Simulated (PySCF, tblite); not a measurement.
**C₅H₆B₂F₃N: geometry, infrared bands and NMR shifts**

Wanted: the infrared bands and NMR shifts of C₅H₆B₂F₃N (`NB1C=CBC(C(F)(F)F)=C1`), by calculation.

Programs: tblite 0.8.0 and PySCF 2.14.0, with density-fitted response routines of our own. Each step states its level of theory. These are calculated values for one molecule in the gas phase, unless marked as measured. Atoms are numbered from 0 throughout.

### Step 1. Starting geometry

17 atoms, charge 0, multiplicity 1; geometry from: force field or distance geometry start.

Bonds of the start (Å): N0–B1 1.54, B1–C2 1.58, C2–C3 1.36, C3–B4 1.58, B4–C5 1.59, C5–C6 1.51, C6–F7 1.38, C6–F8 1.38, C6–F9 1.39, C5–C10 1.36, C10–B1 1.58, N0–H11 1.03, N0–H12 1.05, C2–H13 1.08, C3–H14 1.09, B4–H15 1.18, C10–H16 1.08.

### Step 2. Geometry optimisation with GFN2-xTB

Job settings and geometry (Å):

```
{"job": {"kind": "relax", "xc": "GFN2-xTB", "basis": "xTB"}, "charge": 0, "multiplicity": 1}
N      2.469900    -1.618000     0.014100
B      1.358000    -0.560100    -0.071300
C      1.692600     0.965600     0.134400
C      0.698700     1.890600     0.159600
B     -0.816800     1.461200     0.038200
C     -1.159600    -0.081200    -0.156200
C     -2.594100    -0.533000    -0.212200
F     -2.725900    -1.595600    -1.079000
F     -3.418200     0.482900    -0.637900
F     -2.998900    -0.936600     1.057700
C     -0.157300    -0.993500    -0.162500
H      3.273100    -1.258200    -0.527900
H      2.756500    -1.668100     1.024100
H      2.720400     1.284200     0.235300
H      0.940300     2.940400     0.304700
H     -1.670500     2.280200     0.100600
H     -0.375200    -2.048900    -0.231600
```

Command:

```
> OMP_NUM_THREADS=1 python probes_run.py task.json out
```

One launch serves the whole session: the jobs run in the order shown.

Log:

```text
step      E/eV     max force
  0    -905.45863    2.024
  1    -905.66695    1.322
  2    -905.80129    1.190
  3    -905.84165    0.656
  4    -905.88090    0.648
  5    -905.91019    0.702
  6    -905.97667    1.133
  7    -906.04704    1.386
  8    -906.15630    1.322
  9    -906.26657    0.648
 10    -906.29422    1.677
 11    -906.38069    0.612
 12    -906.48667    0.685
 13    -906.55510    0.892
 14    -906.60151    0.680
 15    -906.64814    0.535
 16    -906.71764    0.470
 17    -906.75513    0.544
 18    -906.78197    0.468
 19    -906.79746    0.440
 20    -906.81099    0.277
 21    -906.82199    0.204
 22    -906.82550    0.257
 23    -906.82850    0.158
 24    -906.83114    0.148
 25    -906.83391    0.119
 26    -906.83638    0.134
 27    -906.84026    0.153
 28    -906.84579    0.213
 29    -906.85237    0.227
 30    -906.85816    0.178
 31    -906.86235    0.180
 32    -906.86479    0.137
 33    -906.86662    0.131
 34    -906.86779    0.075
 35    -906.86844    0.101
 36    -906.86895    0.064
 37    -906.86948    0.042
 38    -906.86974    0.033
 39    -906.86987    0.033
 40    -906.86997    0.024
 41    -906.87006    0.024
 42    -906.87013    0.021
 43    -906.87018    0.018
 44    -906.87025    0.022
 45    -906.87032    0.024
 46    -906.87040    0.024
 47    -906.87048    0.027
 48    -906.87056    0.027
 49    -906.87067    0.028
 50    -906.87080    0.035
 51    -906.87096    0.034
 52    -906.87112    0.028
 53    -906.87127    0.025
 54    -906.87141    0.028
 55    -906.87153    0.030
 56    -906.87165    0.032
 57    -906.87181    0.034
 58    -906.87210    0.046
 59    -906.87264    0.069
 60    -906.87347    0.089
 61    -906.87450    0.085
 62    -906.87542    0.090
 63    -906.87542    0.120
 64    -906.87677    0.100
 65    -906.87758    0.082
 66    -906.87955    0.130
 67    -906.88055    0.074
 68    -906.88102    0.234
 69    -906.88233    0.041
 70    -906.88277    0.040
 71    -906.88348    0.104
 72    -906.88393    0.049
 73    -906.88459    0.050
 74    -906.88506    0.047
 75    -906.88545    0.054
 76    -906.88579    0.057
 77    -906.88619    0.046
 78    -906.88641    0.082
 79    -906.88659    0.056
 80    -906.88685    0.044
 81    -906.88715    0.056
 82    -906.88740    0.051
 83    -906.88777    0.045
 84    -906.88807    0.030
 85    -906.88799    0.087
 86    -906.88829    0.027
 87    -906.88837    0.026
 88    -906.88867    0.042
 89    -906.88874    0.025
 90    -906.88883    0.025
 91    -906.88894    0.022
 92    -906.88898    0.016
 93    -906.88901    0.017
 94    -906.88906    0.017
 95    -906.88909    0.017
 96    -906.88912    0.012
 97    -906.88914    0.012
 98    -906.88916    0.019
 99    -906.88919    0.023
100    -906.88923    0.021
101    -906.88929    0.022
102    -906.88936    0.021
103    -906.88943    0.029
104    -906.88950    0.037
105    -906.88957    0.029
106    -906.88961    0.013
107    -906.88962    0.010
108    -906.88964    0.008
```

Along the way: (not every step is listed)

```tsv
step	energy from step 0 (eV)	largest force (eV/Å)
0	0.0000	2.0240
1	-0.2083	1.3217
2	-0.3427	1.1901
3	-0.3830	0.6556
4	-0.4223	0.6482
5	-0.4516	0.7021
6	-0.5180	1.1332
7	-0.5884	1.3855
8	-0.6977	1.3218
17	-1.2965	0.5438
26	-1.3777	0.1339
35	-1.4098	0.1013
44	-1.4116	0.0224
53	-1.4126	0.0247
62	-1.4168	0.0896
71	-1.4248	0.1037
80	-1.4282	0.0445
89	-1.4301	0.0253
98	-1.4305	0.0186
103	-1.4308	0.0286
104	-1.4309	0.0371
105	-1.4309	0.0290
106	-1.4310	0.0131
107	-1.4310	0.0101
108	-1.4310	0.0081
```

Close pairs (by a distance rule), those that changed most:

```tsv
bond	before (Å)	after (Å)	change (Å)
N0–B1	1.537	1.382	-0.155
N0–H12	1.051	1.007	-0.044
C6–F9	1.393	1.349	-0.043
C3–B4	1.580	1.546	-0.034
B4–C5	1.592	1.561	-0.031
C6–F7	1.378	1.348	-0.030
C6–F8	1.376	1.349	-0.027
N0–H11	1.034	1.007	-0.027
```

The end geometry stands in the next job.

### Step 3. Infrared spectrum with GFN2-xTB

Job settings and geometry (Å):

```
{"job": {"kind": "ir", "xc": "GFN2-xTB", "basis": "xTB"}, "charge": 0, "multiplicity": 1}
N      2.448269    -1.391181     0.005617
B      1.416318    -0.472302     0.012138
C      1.675042     1.063531     0.131590
C      0.647878     1.931748     0.184112
B     -0.822527     1.457341     0.135257
C     -1.074663    -0.071721    -0.053629
C     -2.497111    -0.544031    -0.170247
F     -2.631672    -1.872393    -0.356515
F     -3.144097     0.033527    -1.203214
F     -3.224226    -0.256045     0.929185
C     -0.070314    -0.961327    -0.101950
H      3.420745    -1.139317     0.074220
H      2.305094    -2.385548    -0.065713
H      2.691610     1.445338     0.178024
H      0.869724     2.991236     0.272641
H     -1.719906     2.199671     0.240396
H     -0.297164    -2.016494    -0.221821
```

Log:

```text
mode    cm-1     km/mol
  1      24.2      0.59
  2      66.4      1.55
  3      86.8      0.31
  4     148.3      1.08
  5     180.7      1.71
  6     241.9      0.17
  7     261.7      4.95
  8     302.6      1.26
  9     370.3      7.52
 10     405.0      5.07
 11     424.2      1.14
 12     457.1      0.34
 13     512.8      0.57
 14     528.0      1.30
 15     536.8     27.67
 16     572.6      0.69
 17     644.3     14.32
 18     652.1    197.01
 19     684.5      0.46
 20     774.8      0.61
 21     783.4     77.76
 22     819.4     10.39
 23     835.5     28.43
 24     880.2    118.10
 25     913.9     30.57
 26     949.9     44.16
 27     990.1      0.40
 28    1029.4    321.63
 29    1047.7    267.08
 30    1129.7      6.68
 31    1163.6     72.38
 32    1190.9    152.91
 33    1228.2    102.50
 34    1299.7     72.66
 35    1342.1      4.79
 36    1402.0    155.23
 37    1528.5    132.72
 38    1590.1     40.27
 39    1630.0     14.27
 40    2660.9    132.88
 41    2993.4     51.23
 42    3016.8    101.95
 43    3017.0     45.11
 44    3472.6     11.35
 45    3510.3      0.25
```

The strongest bands and the atoms that carry them (share of the mass-weighted mode):

```tsv
cm⁻¹	km/mol	atoms
652	197.0	H12 42 %, H11 34 %, N0 22 %
880	118.1	H16 60 %, C10 19 %
1029	321.6	C6 73 %, F9 12 %, F8 10 %
1048	267.1	C6 72 %
1191	152.9	C6 41 %, H16 18 %, C5 16 %
1402	155.2	B1 47 %
1528	132.7	H12 35 %, H11 35 %, N0 21 %
2661	132.9	H15 92 %
```

### Step 4. Shielding tensors: PBE0/pcSseg-1

Same as in step 3 but for these lines:

```diff
@@ -1,2 +1,2 @@
-{"job": {"kind": "ir", "xc": "GFN2-xTB", "basis": "xTB"}, "charge": 0, "multiplicity": 1}
+{"job": {"kind": "nmr", "xc": "PBE0", "basis": "pcSseg-1"}, "charge": 0, "multiplicity": 1}
 N      2.448269    -1.391181     0.005617
```

With the program's defaults for keys left out, this is: GIAO PBE0/pcSseg-1 NMR shielding, non-relativistic, gas phase.

Log:

```text
coarse grid: 15648 points
cycle   1  E = -597.2212063950  dE =  1.726e+00  |g| = 9.422e-01  |ddm| = 3.839e+00
cycle   2  E = -597.0908574984  dE =  1.303e-01  |g| = 1.348e+00  |ddm| = 1.291e+00
cycle   3  E = -597.3834997246  dE = -2.926e-01  |g| = 1.083e-01  |ddm| = 7.792e-01
cycle   4  E = -597.3852474717  dE = -1.748e-03  |g| = 7.124e-02  |ddm| = 1.619e-01
cycle   5  E = -597.3864571696  dE = -1.210e-03  |g| = 2.166e-02  |ddm| = 6.839e-02
cycle   6  E = -597.3865642998  dE = -1.071e-04  |g| = 5.417e-03  |ddm| = 2.077e-02
cycle   7  E = -597.3865717941  dE = -7.494e-06  |g| = 1.675e-03  |ddm| = 6.259e-03
final grid: 156496 points
cycle   8  E = -597.4645052647  dE = -5.777e-05  |g| = 9.418e-03  |ddm| = 3.895e-02
cycle   9  E = -597.4644911156  dE =  1.415e-05  |g| = 1.275e-02  |ddm| = 1.645e-02
cycle  10  E = -597.4645248143  dE = -3.370e-05  |g| = 1.664e-03  |ddm| = 9.206e-03
cycle  11  E = -597.4645255124  dE = -6.981e-07  |g| = 5.208e-04  |ddm| = 1.868e-03
cycle  12  E = -597.4645255741  dE = -6.171e-08  |g| = 1.954e-04  |ddm| = 5.037e-04
cycle  13  E = -597.4645255814  dE = -7.314e-09  |g| = 5.391e-05  |ddm| = 1.698e-04
cycle  14  E = -597.4645255821  dE = -7.001e-10  |g| = 1.647e-05  |ddm| = 6.384e-05
converged SCF energy = -597.4645255821

GIAO shielding tensors (ppm)
atom      isotropic    diamagn.    paramagn.     s11        s22        s33       span
  0 N      148.372     315.684    -167.312     56.066    182.316    206.735    150.668
  1 B       71.718     193.810    -122.091     34.288     61.817    119.050     84.762
  2 C       20.542     258.813    -238.271   -108.164      3.298    166.491    274.655
  3 C       26.876     256.132    -229.256   -101.826      4.367    178.086    279.913
  4 B       42.931     191.848    -148.918     -6.869     10.595    125.065    131.933
  5 C       28.002     262.422    -234.421    -89.517     22.352    151.170    240.687
  6 C       51.498     242.631    -191.133     43.846     49.072     61.576     17.731
  7 F      271.670     474.375    -202.705    181.648    281.640    351.721    170.073
  8 F      246.543     471.717    -225.174    161.586    239.453    338.590    177.004
  9 F      245.969     471.830    -225.860    160.746    238.372    338.791    178.045
 10 C       26.481     257.447    -230.966    -94.612      2.427    171.629    266.242
 11 H       27.178      29.163      -1.985     22.302     25.235     33.997     11.696
 12 H       27.134      30.382      -3.248     22.168     25.937     33.297     11.128
 13 H       24.177      30.820      -6.643     20.209     24.259     28.063      7.854
 14 H       23.784      30.069      -6.285     20.392     23.633     27.326      6.934
 15 H       25.106      30.033      -4.927     20.638     25.784     28.897      8.259
 16 H       24.108      33.783      -9.675     18.463     23.284     30.578     12.115
```

It took 45 s on 1 thread of Arm Neoverse V1, shared host; peak memory 0.95 GiB.

The references, computed at this level on geometries of the same kind, shield at (ppm): 1H TMS 31.72, 13C TMS 186.9, 19F CFCl3 170.9, 15N NH3 267.7, 11B BF3·OEt2 100.1. Their shielding less the atom's gives the shift. The references are single molecules in the gas phase, so shifts against H2O, NH3 or PH3 are not on the usual liquid scales. Atoms listed in one row are averaged.

```tsv
atoms	environment	σ (ppm)	δ (ppm)	δ scaled to CDCl3
C2	alkene CH	20.5	166.4	160.5
C10	alkene CH	26.5	160.4	154.7
C3	alkene CH	26.9	160.0	154.3
C5	fully substituted alkene carbon	28.0	158.9	153.2
C6	CF3 carbon	51.5	135.4	130.3
H14	hydrogen on an alkene CH	23.78	7.93	7.58
H16	hydrogen on an alkene CH	24.11	7.61	7.28
H13	hydrogen on an alkene CH	24.18	7.54	7.21
H15	hydrogen on a boron bonded to 2 C, in a 6-membered ring	25.11	6.61	–
H11, H12	hydrogen on a nitrogen bonded to B	27.16	4.56	–
N0	nitrogen bonded to B, 2 H	148.4	119.4	–
B4	boron bonded to 2 C, H, in a 6-membered ring	42.9	57.1	–
B1	boron bonded to 2 C, N, in a 6-membered ring	71.7	28.3	–
F7, F8, F9	fluorine of a CF3 group	254.7	-83.8	–
```

The scaled column applies a straight-line fit of computed shieldings to shifts measured in CDCl3, and one for carbons that bear F (root-mean-square error 0.16 ppm for H, 1.9 ppm for C).

The run also stored atomic charges by several schemes (e):

```tsv
atoms	Mulliken	IAO	Hirshfeld	ESP fit
N0	-0.40	-0.49	-0.21	-0.92
B1	0.55	0.23	0.15	0.49
C2	-0.29	-0.21	-0.09	-0.23
C3	-0.33	-0.24	-0.10	-0.31
B4	0.46	0.12	0.14	0.38
C5	-0.55	-0.15	-0.09	-0.24
C6	0.90	0.80	0.25	0.58
F7, F8, F9	-0.28	-0.29	-0.10	-0.21
C10	-0.21	-0.20	-0.08	-0.20
```

Mayer bond orders: N0–B1 1.38, B1–C2 0.94, C2–C3 1.85, C3–B4 1.01, B4–C5 0.90, C5–C6 1.02, C6–F7 1.00, C6–F8 0.98, C6–F9 0.98, C5–C10 1.84, C10–B1 0.91.

Ring of atoms B1, C2, C3, B4, C5, C10: NICS(0) 7.0, NICS(1) 0.8, NICS(1)zz 8.2 ppm.

### Step 5. Results

| quantity | value |
| --- | --- |
| strongest single infrared mode (GFN2-xTB) | 1029 cm⁻¹, 322 km/mol |
| zero-point energy (GFN2-xTB) | 69.0 kcal/mol |
| 13C shifts against TMS (PBE0/pcSseg-1) | 166.4, 160.4, 160.0, 158.9, 135.4 ppm |
| 1H shifts against TMS (PBE0/pcSseg-1) | 7.93, 7.61, 7.54, 6.61, 4.56 ppm |
| 15N shifts against NH3 (PBE0/pcSseg-1) | 119.4 ppm |
| 11B shifts against BF3·OEt2 (PBE0/pcSseg-1) | 57.1, 28.3 ppm |
| 19F shifts against CFCl3 (PBE0/pcSseg-1) | -83.8 ppm |

**Reading.** Relaxing lowered the energy by 1.431 eV in 108 steps; the bonded pair that moved most is N0–B1, from 1.537 to 1.382 Å. All 45 modes are real, so the xTB geometry is a minimum. The strongest single mode, at 1029 cm⁻¹, moves mainly C6. Unscaled tight-binding wavenumbers are off by several per cent, some by more. Its intensities can rank the bands wrongly.
